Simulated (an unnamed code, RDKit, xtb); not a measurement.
# Isomers of C5H7ClOS, a sample narrowed down, part 2 of 2

A sample of isomers of C5H7ClOS is drawn. Aim: find which of them has the lowest free energy at 298.15 K, then its properties. The sample is small against all isomers, and the most stable one of this formula need not be in it.

xtb, the unnamed code and PySCF; isolated molecules.

## (9) Energies at the top level

Each finalist gets a single point at CCSD(T)/def2-SVP + MP2/def2-TZVPP - MP2/def2-SVP.

c086a, CCSD(T)/def2-SVP:

input.yaml

```yaml
crystal:
  periodic: [false, false, false]
  atoms:
    - {symbol: C, position_ang: [-0.687576, -1.943964, 1.775995]}
    - {symbol: C, position_ang: [0.554450, -1.342974, 1.191809]}
    - {symbol: C, position_ang: [0.916443, -1.715044, -0.147571]}
    - {symbol: C, position_ang: [2.049518, -1.233364, -0.780254]}
    - {symbol: C, position_ang: [0.095255, -2.696479, -0.916730]}
    - {symbol: Cl, position_ang: [0.382926, -4.412642, -0.412612]}
    - {symbol: O, position_ang: [2.912664, -0.394947, -0.312542]}
    - {symbol: S, position_ang: [1.432340, -0.273340, 2.126363]}
    - {symbol: H, position_ang: [-0.664661, -3.041166, 1.683166]}
    - {symbol: H, position_ang: [-0.797001, -1.658592, 2.828530]}
    - {symbol: H, position_ang: [-1.574181, -1.590668, 1.222170]}
    - {symbol: H, position_ang: [2.276770, -1.576209, -1.799332]}
    - {symbol: H, position_ang: [2.618936, -0.147093, 0.637636]}
    - {symbol: H, position_ang: [-0.982949, -2.530986, -0.802317]}
    - {symbol: H, position_ang: [0.334053, -2.655371, -1.987170]}
basis:
  gaussian:
    orbitals: def2-SVP
total_charge: 0
correlation:
  method: ccsd_t
  frozen_orbitals: {C: 1, S: 5, O: 1, Cl: 5, H: 0}
```

Launch:

```sh
dft run input.yaml --threads 2 --pin off --max-ram 5220MiB --events-out events.jsonl --progress --plain --runs-dir runs
```

The log of the run, cut to the lines that bear on the results:

```text
Warning: RAYON_NUM_THREADS=2 ignored (pool sized by the plan → 2); use --threads N
Functional definition: HF
  name "HF"
[...]
1543 factors; integrals over basis functions are off by at most 1.4e-3 eV
[...]
mean field -30607.41186305 eV, -1124.8016395182 hartree, gradient 2.4e-6 eV, S^2 0.000000; 0 other end points of the search recorded, 0 dependent functions left out
16 core orbitals not correlated: weight in the atoms' cores, before any rotation towards them, 1.000 or more for the frozen orbitals, at most 0.000 for the correlated occupied ones
reference -30607.41186305 eV, -1124.8016395182 hartree; 23, 23 occupied and 116, 116 virtual orbitals, 1543 factors
second order -30.80243453 eV of doubles, -0.00000000 eV of singles
cycle   1  -31.43186280 eV  change   -6.3e-1 eV  update   1.5e-1
[...]
cycle  11  -32.52264833 eV  change    2.5e-5 eV  update   4.3e-5
perturbative correction -1.23352139 eV, -0.0453310749 hartree
Total energy: -30641.16803277 eV, -1126.0421558745 hartree
```

Wall time 37 s (2 threads of AMD EPYC 9R45 (Zen 5), shared host); peak memory 1.5 GiB.

## (10) c086a at MP2/def2-TZVPP

input.yaml

```yaml
crystal:
  periodic: [false, false, false]
  atoms:
    - symbol: C
      position_ang: [-0.687576, -1.943964, 1.775995]
    - symbol: C
      position_ang: [0.554450, -1.342974, 1.191809]
    - symbol: C
      position_ang: [0.916443, -1.715044, -0.147571]
    - symbol: C
      position_ang: [2.049518, -1.233364, -0.780254]
    - symbol: C
      position_ang: [0.095255, -2.696479, -0.916730]
    - symbol: Cl
      position_ang: [0.382926, -4.412642, -0.412612]
    - symbol: O
      position_ang: [2.912664, -0.394947, -0.312542]
    - symbol: S
      position_ang: [1.432340, -0.273340, 2.126363]
    - symbol: H
      position_ang: [-0.664661, -3.041166, 1.683166]
    - symbol: H
      position_ang: [-0.797001, -1.658592, 2.828530]
    - symbol: H
      position_ang: [-1.574181, -1.590668, 1.222170]
    - symbol: H
      position_ang: [2.276770, -1.576209, -1.799332]
    - symbol: H
      position_ang: [2.618936, -0.147093, 0.637636]
    - symbol: H
      position_ang: [-0.982949, -2.530986, -0.802317]
    - symbol: H
      position_ang: [0.334053, -2.655371, -1.987170]
basis:
  gaussian: {orbitals: def2-TZVPP}
correlation: {method: mp2, frozen_orbitals: {C: 1, S: 5, O: 1, Cl: 5, H: 0}}
```

Launch:

```sh
dft run input.yaml --threads 2 --pin off --max-ram 5220MiB --events-out events.jsonl --progress --plain --runs-dir runs
```

The log of the run:

```text
Warning: RAYON_NUM_THREADS=2 ignored (pool sized by the plan → 2); use --threads N
[... 2 set-up lines as earlier in the session ...]
  exchange = exact_x
  correlation = 0
2212 factors; integrals over basis functions are off by at most 1.1e-3 eV
mean field evaluation 1: about -30619.0486 eV, gradient 3.9e1 eV
mean field evaluation 2: about -30619.5232 eV, gradient 3.9e1 eV
mean field evaluation 4: about -30623.6459 eV, gradient 6.0e0 eV
mean field evaluation 8: about -30623.7508 eV, gradient 4.1e-1 eV
mean field evaluation 16: about -30623.7521 eV, gradient 2.6e-6 eV
mean field -30623.75212806 eV, -1125.4021331814 hartree, gradient 2.6e-6 eV, S^2 0.000000; 0 other end points of the search recorded, 0 dependent functions left out
16 core orbitals not correlated: weight in the atoms' cores, before any rotation towards them, 1.000 or more for the frozen orbitals, at most 0.000 for the correlated occupied ones
reference -30623.75212806 eV, -1125.4021331814 hartree; 23, 23 occupied and 329, 329 virtual orbitals, 2212 factors
second order -38.89726489 eV of doubles, -0.00000000 eV of singles
Total energy: -30662.64939295 eV, -1126.8315813006 hartree
```

It took 11 s on 2 threads of AMD EPYC 9R45 (Zen 5), shared host; peak memory 1.5 GiB.

## (11) c507b at CCSD(T)/def2-SVP

input.yaml

```yaml
crystal:
  periodic: [false, false, false]
  atoms:
    - symbol: C
      position_ang: [-0.252414, -0.657041, -1.657443]
    - symbol: C
      position_ang: [0.512163, -0.386623, -0.398374]
    - symbol: C
      position_ang: [0.920199, -1.417342, 0.425596]
    - symbol: C
      position_ang: [1.613484, -1.209494, 1.681358]
    - symbol: C
      position_ang: [0.600204, -2.832041, 0.079720]
    - symbol: Cl
      position_ang: [-1.102145, -3.298383, 0.498019]
    - symbol: O
      position_ang: [1.976968, -0.141688, 2.162056]
    - symbol: S
      position_ang: [0.815711, 1.280680, -0.092433]
    - symbol: H
      position_ang: [0.397079, -1.152000, -2.398334]
    - symbol: H
      position_ang: [-0.631893, 0.271149, -2.104176]
    - symbol: H
      position_ang: [-1.096678, -1.331989, -1.450924]
    - symbol: H
      position_ang: [1.485831, 1.013451, 1.095851]
    - symbol: H
      position_ang: [1.826819, -2.146426, 2.248823]
    - symbol: H
      position_ang: [1.242799, -3.525129, 0.638856]
    - symbol: H
      position_ang: [0.713036, -3.048444, -0.989547]
basis:
  gaussian:
    orbitals: def2-SVP
magnetization:
  spin_polarized: false
correlation:
  method: ccsd_t
  frozen_orbitals: {C: 1, S: 5, O: 1, Cl: 5, H: 0}
```

Launch:

```sh
dft run input.yaml --threads 2 --pin off --max-ram 5220MiB --events-out events.jsonl --progress --plain --runs-dir runs
```

The log of the run, cut to the lines that bear on the results:

```text
Warning: RAYON_NUM_THREADS=2 ignored (pool sized by the plan → 2); use --threads N
[... 2 set-up lines as earlier in the session ...]
[...]
1542 factors; integrals over basis functions are off by at most 1.2e-3 eV
[...]
mean field -30607.33965387 eV, -1124.7989858797 hartree, gradient 5.3e-6 eV, S^2 0.000000; 0 other end points of the search recorded, 0 dependent functions left out
16 core orbitals not correlated: weight in the atoms' cores, before any rotation towards them, 1.000 or more for the frozen orbitals, at most 0.000 for the correlated occupied ones
reference -30607.33965387 eV, -1124.7989858797 hartree; 23, 23 occupied and 116, 116 virtual orbitals, 1542 factors
second order -30.81391734 eV of doubles, -0.00000000 eV of singles
cycle   1  -31.45168710 eV  change   -6.4e-1 eV  update   1.5e-1
[...]
cycle  10  -32.56043366 eV  change   -3.3e-5 eV  update   4.4e-5
perturbative correction -1.21844469 eV, -0.0447770165 hartree
Total energy: -30641.11853222 eV, -1126.0403367631 hartree
```

Wall time 35 s (2 threads of AMD EPYC 9R45 (Zen 5), shared host); peak memory 1.5 GiB.

For c872d, c678c, c457a, c373b the log finds that unrestricted Hartree-Fock orbitals lie lower, a sign to watch the closed-shell reference there.

## (12) Putting it together

Energies in kcal/mol from c086a; G adds the thermal terms to the CCSD(T)/def2-SVP + MP2/def2-TZVPP - MP2/def2-SVP energy. The columns left of the relaxed level are at the tight-binding geometries.

```
label                SMILES     spin  GFN2-xTB  HF/STO-3G  r2SCAN-D4/def2-SVP  PBE0-D3(BJ)/def2-SVP  HF/def2-SVP  MP2/def2-SVP  CCSD(T)/def2-SVP + MP2/def2-TZVPP - MP2/def2-SVP    G  share at equilibrium     T1
c086a     CC(=S)/C(=C\O)CCl  singlet       0.0        0.0                 0.0                   0.0          0.0           0.0                                               0.0  0.0                77.3 %  0.018
c507b     C/C(S)=C(/C=O)CCl  singlet       2.3       -6.4                 2.7                   3.5          1.7           1.4                                               2.6  0.8                20.0 %  0.016
c872d     C/C(S)=C(\C=O)CCl  singlet       7.1       -6.2                 6.8                   7.1          0.3           3.0                                               4.3  2.0                 2.6 %  0.014
c457a  CC(=S)[C@@H](C=O)CCl  singlet      11.1        0.0                12.2                  11.2         -0.7           2.3                                               5.3  4.6               < 0.1 %  0.015
c678c     CC(=S)/C(=C/O)CCl  singlet       3.3        8.1                 8.0                   7.7          3.4           6.0                                               5.3  5.5               < 0.1 %  0.016
c373b  C=C(S)[C@@H](C=O)CCl  singlet      18.7        1.5                19.1                  17.1          3.4           9.6                                               9.8  6.8               < 0.1 %  0.012
```

Lowest found: c086a, `CC(=S)/C(=C\O)CCl`, a singlet. Bond lengths: C1–C2 1.498 Å, C2–C3 1.436 Å, C3–C4 1.384 Å, C3–C5 1.493 Å, C5–Cl6 1.812 Å, C4–O7 1.291 Å, C2–S8 1.670 Å, C1–H9 1.101 Å, C1–H10 1.096 Å, C1–H11 1.103 Å, C4–H12 1.099 Å, O7–H13 1.025 Å, C5–H14 1.097 Å, C5–H15 1.098 Å. Some angles: C1–C2–C3 117.9°, C1–C2–S8 118.3°, C3–C2–S8 123.7°, C2–C3–C4 122.8°, C2–C3–C5 120.8°, C4–C3–C5 116.3°, C3–C4–O7 127.4°, C3–C5–Cl6 113.1°, C2–C1–H9 110.5°, C2–C1–H10 110.7°. 

```xyz
15

C    -0.6876   -1.9440    1.7760
C     0.5544   -1.3430    1.1918
C     0.9164   -1.7150   -0.1476
C     2.0495   -1.2334   -0.7803
C     0.0953   -2.6965   -0.9167
Cl    0.3829   -4.4126   -0.4126
O     2.9127   -0.3949   -0.3125
S     1.4323   -0.2733    2.1264
H    -0.6647   -3.0412    1.6832
H    -0.7970   -1.6586    2.8285
H    -1.5742   -1.5907    1.2222
H     2.2768   -1.5762   -1.7993
H     2.6189   -0.1471    0.6376
H    -0.9829   -2.5310   -0.8023
H     0.3341   -2.6554   -1.9872
```

## (13) Results

The summary covers parts 1 to 2.

```
                                 quantity                                                                                                                   value
                   lowest structure found                                                                                              CC(=S)/C(=C\O)CCl, singlet
                            next finalist                                                                    C/C(S)=C(/C=O)CCl, singlet, 0.8 kcal/mol higher in G
share at equilibrium, among the finalists                                                                                                                  77.3 %
                                   funnel  21 starts, 19 minima at GFN2-xTB from these starts (21 with those found later), 14 screening runs, 6 relaxed, 6 ranked
```

**Reading.** `CC(=S)/C(=C\O)CCl` comes out lowest. Its margin of 0.8 kcal/mol is inside the likely error of CCSD(T)/def2-SVP + MP2/def2-TZVPP - MP2/def2-SVP with harmonic terms (about 1.5 kcal/mol), so the order of the first two is not settled. With 7 minima in the window unscreened, the next finalist need not be the second lowest, and margin and share hold for the finalists alone. GFN2-xTB, r2SCAN-D4/def2-SVP, PBE0-D3(BJ)/def2-SVP and MP2/def2-SVP already put its bonding pattern lowest among the structures in one piece; HF/STO-3G favours the singlet C/C(S)=C(\C=O)CCl (c872b, not a finalist); HF/def2-SVP favours the singlet CC(=S)[C@@H](C=O)CCl. 7 minima inside the window were never screened. Lowest found is not proven lowest: the search is finite, and each finalist counts with one conformer. Only 6 drawn patterns were tried, so whole families of isomers are missing, and the result ranks only the part of this sample that was screened. The lowest isomer need not be the one that is made and kept in a bottle, which depends on barriers.
